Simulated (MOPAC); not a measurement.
**C2H10InP (SMILES [H][In]([H])([H])<-[PH](C)C): PM6 (COSMO acetone)**

Wanted: a structure relaxation of C2H10InP. 

Program for the calculation: MOPAC 23.2.5.

9 further runs of the same task are left out: 5 that didn't finish, 4 set aside as unsound or not needed.

## Step 1: The system as given

C2H10InP has 14 atoms, charge 0, and is taken as a singlet. As SMILES, `[H][In]([H])([H])<-[PH](C)C`. The shape comes from GFN2-xTB, which is rough for such elements, and wasn't checked as a minimum. The run starts from this shape.

Bond lengths: In1–P2 2.678 Å, P2–C3 1.826 Å, P2–C4 1.825 Å, P2–H5 1.393 Å, C3–H6 1.090 Å, C3–H7 1.089 Å, C3–H8 1.091 Å, C4–H9 1.092 Å, C4–H10 1.090 Å, C4–H11 1.089 Å, In1–H12 1.700 Å, In1–H13 1.687 Å, In1–H14 1.686 Å. Some angles: In1–P2–C3 107.7°, In1–P2–C4 105.1°, C3–P2–C4 102.7°, In1–P2–H5 138.0°, C3–P2–H5 99.4°, C4–P2–H5 99.4°, P2–In1–H12 89.5°, P2–In1–H13 100.7°, P2–In1–H14 102.7°, P2–C3–H6 109.1°.

## Step 2: A geometry optimisation at PM6 (COSMO acetone)

Input file run.mop:

```
PM6 CYCLES=200 GNORM=1 EPS=20.5 AUX(PRECISION=6) THREADS=1
job C2H10InP
[H][In]([H])([H])<-[PH](C)C
In    -0.592490    -0.009010    -2.275050
P     -0.614640    -0.051070     0.402780
C      0.472460    -1.414290     0.946250
C      0.321060     1.432390     0.908480
H     -1.554910    -0.087220     1.430150
H     -0.071090    -2.355920     0.867580
H      0.810250    -1.265340     1.971070
H      1.329420    -1.451120     0.271340
H      1.161810     1.549690     0.222100
H     -0.323080     2.306820     0.817810
H      0.684250     1.342630     1.931370
H      1.106870    -0.023300    -2.246830
H     -1.348450     1.469910    -2.572010
H     -1.381470    -1.444150    -2.675030
```

Command:

```bash
$ mopac run.mop
```

run.out:

```text
MOPAC v23.2.5
PM6 CALCULATION RESULTS
[...]
 *  GNORM      - EXIT WHEN GRADIENT NORM DROPS BELOW 1.000
[...]
           Empirical Formula: C2 H10 In P  =    14 atoms
      MOLECULAR POINT GROUP   :   Cs
[...]
 CYCLE:     1 TIME:   0.016 TIME LEFT:  2.00D  GRAD.:   230.190 HEAT:  75.62118
[...]
 CYCLE:    51 TIME:   0.008 TIME LEFT:  2.00D  GRAD.:     0.641 HEAT:  36.69704
[...]
     SCF FIELD WAS ACHIEVED
[...]
          FINAL HEAT OF FORMATION =         36.69704 KCAL/MOL =     153.54042 KJ/MOL
          VAN DER WAALS AREA      =        150.66 SQUARE ANGSTROMS
          DIELECTRIC ENERGY       =         -0.59287 EV
          COSMO AREA              =        150.66 SQUARE ANGSTROMS
          COSMO VOLUME            =        143.66 CUBIC ANGSTROMS
          GRADIENT NORM           =          0.64112          =       0.17135 PER ATOM
          IONIZATION POTENTIAL    =         10.189091 EV
          HOMO LUMO ENERGIES (EV) =        -10.189  2.293
          NO. OF FILLED LEVELS    =         13
          MOLECULAR WEIGHT        =        179.8948         POINT GROUP:  Cs
[...]
                             CARTESIAN COORDINATES
   1   In       -0.621808143    -0.023120012    -2.185853486
   2    P       -0.481183622    -0.024613709     0.267254436
   3    C        0.481506876    -1.482022061     0.950267480
   4    C        0.340813109     1.513907176     0.956317007
   5    H       -1.769522219    -0.085796597     0.922147525
   6    H       -0.022439231    -2.433146690     0.722264987
   7    H        0.594214988    -1.423446357     2.042520710
   8    H        1.491600289    -1.532178276     0.518003537
   9    H        1.337925810     1.667038262     0.518890208
  10    H       -0.256838958     2.412128174     0.740281282
  11    H        0.465940648     1.457847818     2.047629556
  12    H        1.131322125    -0.013684242    -2.739840976
  13    H       -1.547763572     1.520441966    -2.562094089
[...]
              NET ATOMIC CHARGES AND DIPOLE CONTRIBUTIONS
  ATOM NO.   TYPE          CHARGE      No. of ELECS.   s-Pop       p-Pop       d-Pop
    1         In          -0.134828        3.1348     1.01650     2.11833
    2          P           0.542997        4.4570     1.38328     3.03433     0.03939
    3          C          -0.673235        4.6732     1.10181     3.57142
    4          C          -0.672410        4.6724     1.10173     3.57068
    5          H           0.064228        0.9358     0.93577
    6          H           0.204390        0.7956     0.79561
    7          H           0.201483        0.7985     0.79852
    8          H           0.202752        0.7972     0.79725
    9          H           0.201506        0.7985     0.79849
   10          H           0.204496        0.7955     0.79550
   11          H           0.201776        0.7982     0.79822
   12          H          -0.115079        1.1151     1.11508
[...]
 DIPOLE           X         Y         Z       TOTAL
 POINT-CHG.     0.508    -0.019     6.966     6.985
 HYBRID         0.285     0.018     1.420     1.449
 SUM            0.793    -0.002     8.386     8.424
[...]
 * JOB ENDED NORMALLY *
[...]
```

Wall time 0.73 s (1 thread of Arm Neoverse N1, shared host).

Steps, from the record of the run:

```
step  energy from the first frame kept (eV)  largest force (eV/Å)
   0                                 0.0000                5.0044
   3                                -1.3262                1.8538
   6                                -1.5511                0.6144
   9                                -1.6269                0.3061
  12                                -1.6462                0.2189
  15                                -1.6647                0.1275
  18                                -1.6756                0.1349
  21                                -1.6785                0.0619
  24                                -1.6787                0.0225
  27                                -1.6806                0.0268
  30                                -1.6830                0.0806
  33                                -1.6860                0.0761
  36                                -1.6859                0.0441
  39                                -1.6873                0.0718
  42                                -1.6871                0.0504
  45                                -1.6874                0.0472
  48                                -1.6877                0.0204
  50                                -1.6879                0.0143
```

After the run. Bond lengths: In1–P2 2.457 Å, P2–C3 1.875 Å, P2–C4 1.876 Å, P2–H5 1.447 Å, C3–H6 1.100 Å, C3–H7 1.100 Å, C3–H8 1.100 Å, C4–H9 1.100 Å, C4–H10 1.100 Å, C4–H11 1.100 Å, In1–H12 1.839 Å, In1–H13 1.839 Å, In1–H14 1.839 Å. Some angles: In1–P2–C3 113.2°, In1–P2–C4 113.0°, C3–P2–C4 106.2°, In1–P2–H5 113.6°, C3–P2–H5 105.0°, C4–P2–H5 105.0°, P2–In1–H12 104.3°, P2–In1–H13 103.5°, P2–In1–H14 103.7°, P2–C3–H6 111.2°.

## Step 3: Outcome

Level: PM6 (COSMO acetone).

| quantity | value |
| --- | --- |
| dipole moment | 8.42 D |
| HOMO energy | -10.19 eV |
| LUMO energy | 2.29 eV |
| HOMO–LUMO gap | 12.48 eV |
| heat of formation | 36.7 kcal/mol |

**Reading.** At the final geometry: Bond lengths: In1–P2 2.457 Å, P2–C3 1.875 Å, P2–C4 1.876 Å, P2–H5 1.447 Å, C3–H6 1.100 Å, C3–H7 1.100 Å, C3–H8 1.100 Å, C4–H9 1.100 Å, C4–H10 1.100 Å, C4–H11 1.100 Å, In1–H12 1.839 Å, In1–H13 1.839 Å, In1–H14 1.839 Å. Some angles: In1–P2–C3 113.2°, In1–P2–C4 113.0°, C3–P2–C4 106.2°, In1–P2–H5 113.6°, C3–P2–H5 105.0°, C4–P2–H5 105.0°, P2–In1–H12 104.3°, P2–In1–H13 103.5°, P2–In1–H14 103.7°, P2–C3–H6 111.2°. The optimisation took 50 steps and changed the energy by -1.688 eV.
